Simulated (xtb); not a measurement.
# C2H6OSi (SMILES CC1O[SiH2]1): a first try and a second

Wanted: the energy of C2H6OSi, GFN1-xTB.

The calculation is run with xtb 6.7.1.

3 further runs of the same task are left out: 1 that didn't finish, 2 set aside as unsound or not needed.

### Step 1. Starting point

The species is C2H6OSi (10 atoms), meant as a singlet with charge 0. As SMILES, `CC1O[SiH2]1`. The coordinates come from a GFN2-xTB relaxation.

Bond lengths: C1–C2 1.503 Å, C2–O3 1.471 Å, C2–Si4 1.848 Å, O3–Si4 1.640 Å, C1–H5 1.087 Å, C1–H6 1.088 Å, C1–H7 1.090 Å, C2–H8 1.085 Å, Si4–H9 1.447 Å, Si4–H10 1.448 Å. Some angles: C1–C2–O3 114.2°, C1–C2–Si4 124.5°, O3–C2–Si4 57.9°, C2–O3–Si4 72.7°, C2–Si4–O3 49.5°, C1–C2–H8 113.9°, O3–C2–H8 110.0°, Si4–C2–H8 120.1°, C2–C1–H5 110.5°, C2–C1–H6 109.7°.

### Step 2. First attempt

File .CHRG:

```
0
```

File .UHF:

```
0
```

File start.xyz:

```xyz
10

C     -0.77255000     0.61591000    -0.97107000
C     -0.34798000    -0.46238000    -0.01456000
O      0.99888000    -0.99720000    -0.26947000
Si     1.02451000    -0.29430000     1.21194000
H     -0.01366000     1.39200000    -1.03240000
H     -1.70723000     1.05871000    -0.63224000
H     -0.92433000     0.20608000    -1.96953000
H     -1.05972000    -1.27705000     0.07442000
H      1.08724000    -1.21842000     2.32389000
H      1.71484000     0.97663000     1.27902000
```

The run is started by

```bash
$ xtb start.xyz --gfn1 --iterations 5 | tee xtb.out
```

What it wrote:

```text
* xtb version 6.7.1
   ID    Z sym.   atoms
    1    6 C      1, 2
    2    8 O      3
    3   14 Si     4
    4    1 H      5-10

           -------------------------------------------------
          |                Calculation Setup                |
           -------------------------------------------------

          program call               : xtb start.xyz --gfn1 --iterations 5
          coordinate file            : start.xyz
          omp threads                :                     1

########################################################################
[WARNING] Please study the warnings concerning your input carefully
-1- prog_main_parseArguments: The use of '--gfn1' is discouraged, please use '--gfn 1' next time
########################################################################

[... 6 lines left out ...]
        zeta-weighting                 0.000000
[... 33 lines left out ...]
          :  -> SCF convergence          0.1000000E-05 Eh   :
          :  -> wf. convergence          0.2000000E-04 e    :
[... 12 lines left out ...]
   *** convergence criteria cannot be satisfied within 5 iterations ***
[... 16 lines left out ...]
 SCC (total)                   0 d,  0 h,  0 min,  0.019 sec
 SCC setup                      ...        0 min,  0.000 sec (  0.974%)
 Dispersion                     ...        0 min,  0.000 sec (  0.342%)
 classical contributions        ...        0 min,  0.000 sec (  0.146%)
 integral evaluation            ...        0 min,  0.005 sec ( 26.718%)
 iterations                     ...        0 min,  0.003 sec ( 14.118%)
 molecular gradient             ...        0 min,  0.011 sec ( 55.854%)
 printout                       ...        0 min,  0.000 sec (  1.669%)

########################################################################
[ERROR] Program stopped due to fatal error
-3- Single point calculation terminated
-2- xtb_calculator_singlepoint: Electronic structure method terminated
-1- scf: Self consistent charge iterator did not converge
########################################################################
```

Standard error:

```text
ERROR STOP
Error termination. Backtrace:
abnormal termination of xtb
```

It took 0.15 s on 1 thread of Intel Xeon at 2.50GHz (Skylake/Cascade Lake), shared host.

### Step 3. What went wrong

The run stopped without converging.

The log says `1- scf: Self consistent charge iterator did not converge`. In place of `xtb start.xyz --gfn1 --iterations 5 | tee xtb.out` the sound input has `xtb geom.xyz --input input.inp --gfn1 > geom.out`. 

### Step 4. The mended input

.CHRG is that of step 2.

.UHF is that of step 2.

File input.inp:

```
$scc
   maxiterations=12
$end
```

File geom.xyz:

```xyz
10

C     -0.77255000     0.61591000    -0.97107000
C     -0.34798000    -0.46238000    -0.01456000
O      0.99888000    -0.99720000    -0.26947000
Si     1.02451000    -0.29430000     1.21194000
H     -0.01366000     1.39200000    -1.03240000
H     -1.70723000     1.05871000    -0.63224000
H     -0.92433000     0.20608000    -1.96953000
H     -1.05972000    -1.27705000     0.07442000
H      1.08724000    -1.21842000     2.32389000
H      1.71484000     0.97663000     1.27902000
```

The run is started by

```bash
$ xtb geom.xyz --input input.inp --gfn1 > geom.out
```

What it wrote:

```text
* xtb version 6.7.1
[...]
[WARNING] Please study the warnings concerning your input carefully
-1- prog_main_parseArguments: The use of '--gfn1' is discouraged, please use '--gfn 1' next time
########################################################################
[...]
          :  # basis functions                  34          :
[...]
          :  # electrons                        24          :
[...]
          :  Hamiltonian                  GFN1-xTB          :
[...]
          :  net charge                          0          :
          :  unpaired electrons                  0          :
[...]
   *** convergence criteria satisfied after 10 iterations ***
[...]
         ::                     SUMMARY                     ::
         :::::::::::::::::::::::::::::::::::::::::::::::::::::
         :: total energy             -14.029970508822 Eh    ::
         :: gradient norm              0.046506214090 Eh/a0 ::
         :: HOMO-LUMO gap              4.952047507613 eV    ::
         ::.................................................::
         :: SCC energy               -14.165612296504 Eh    ::
         :: -> electrostatic           0.037087078491 Eh    ::
         :: repulsion energy           0.138415659780 Eh    ::
         :: dispersion energy         -0.002773872098 Eh    ::
         :: halogen bond corr.         0.000000000000 Eh    ::
         :: add. restraining           0.000000000000 Eh    ::
         :: total charge               0.000000000000 e     ::
         :::::::::::::::::::::::::::::::::::::::::::::::::::::
[...]
        12        2.0000           -0.4000336             -10.8855 (HOMO)
        13                         -0.2180492              -5.9334 (LUMO)
[...]
     #   Z sym  total        # sym  WBO       # sym  WBO       # sym  WBO
 ---------------------------------------------------------------------------
     1   6 C    3.997 --     2 C    1.005     6 H    0.984     5 H    0.980
                             7 H    0.979
     2   6 C    3.809 --     1 C    1.005     4 Si   0.980     8 H    0.960
                             3 O    0.810
     3   8 O    2.271 --     4 Si   1.397     2 C    0.810
     4  14 Si   4.310 --     3 O    1.397     2 C    0.980    10 H    0.926
                             9 H    0.926
     5   1 H    1.006 --     1 C    0.980
     6   1 H    1.008 --     1 C    0.984
     7   1 H    1.005 --     1 C    0.979
     8   1 H    1.016 --     2 C    0.960
     9   1 H    0.996 --     4 Si   0.926
    10   1 H    0.995 --     4 Si   0.926
[...]
          | TOTAL ENERGY              -14.029970508822 Eh   |
          | GRADIENT NORM               0.046506214090 Eh/α |
          | HOMO-LUMO GAP               4.952047507613 eV   |
           -------------------------------------------------
[...]
```

Standard error:

```text
normal termination of xtb
```

Wall time 0.13 s (1 thread of Intel Xeon at 2.50GHz (Skylake/Cascade Lake), shared host).

### Step 5. Outcome

At GFN1-xTB:

```
         quantity         value
     total energy  -14.02997 Eh
    dipole moment        2.43 D
      HOMO energy     -10.89 eV
      LUMO energy      -5.93 eV
    HOMO–LUMO gap       4.95 eV
dispersion energy  -7.28 kJ/mol
```
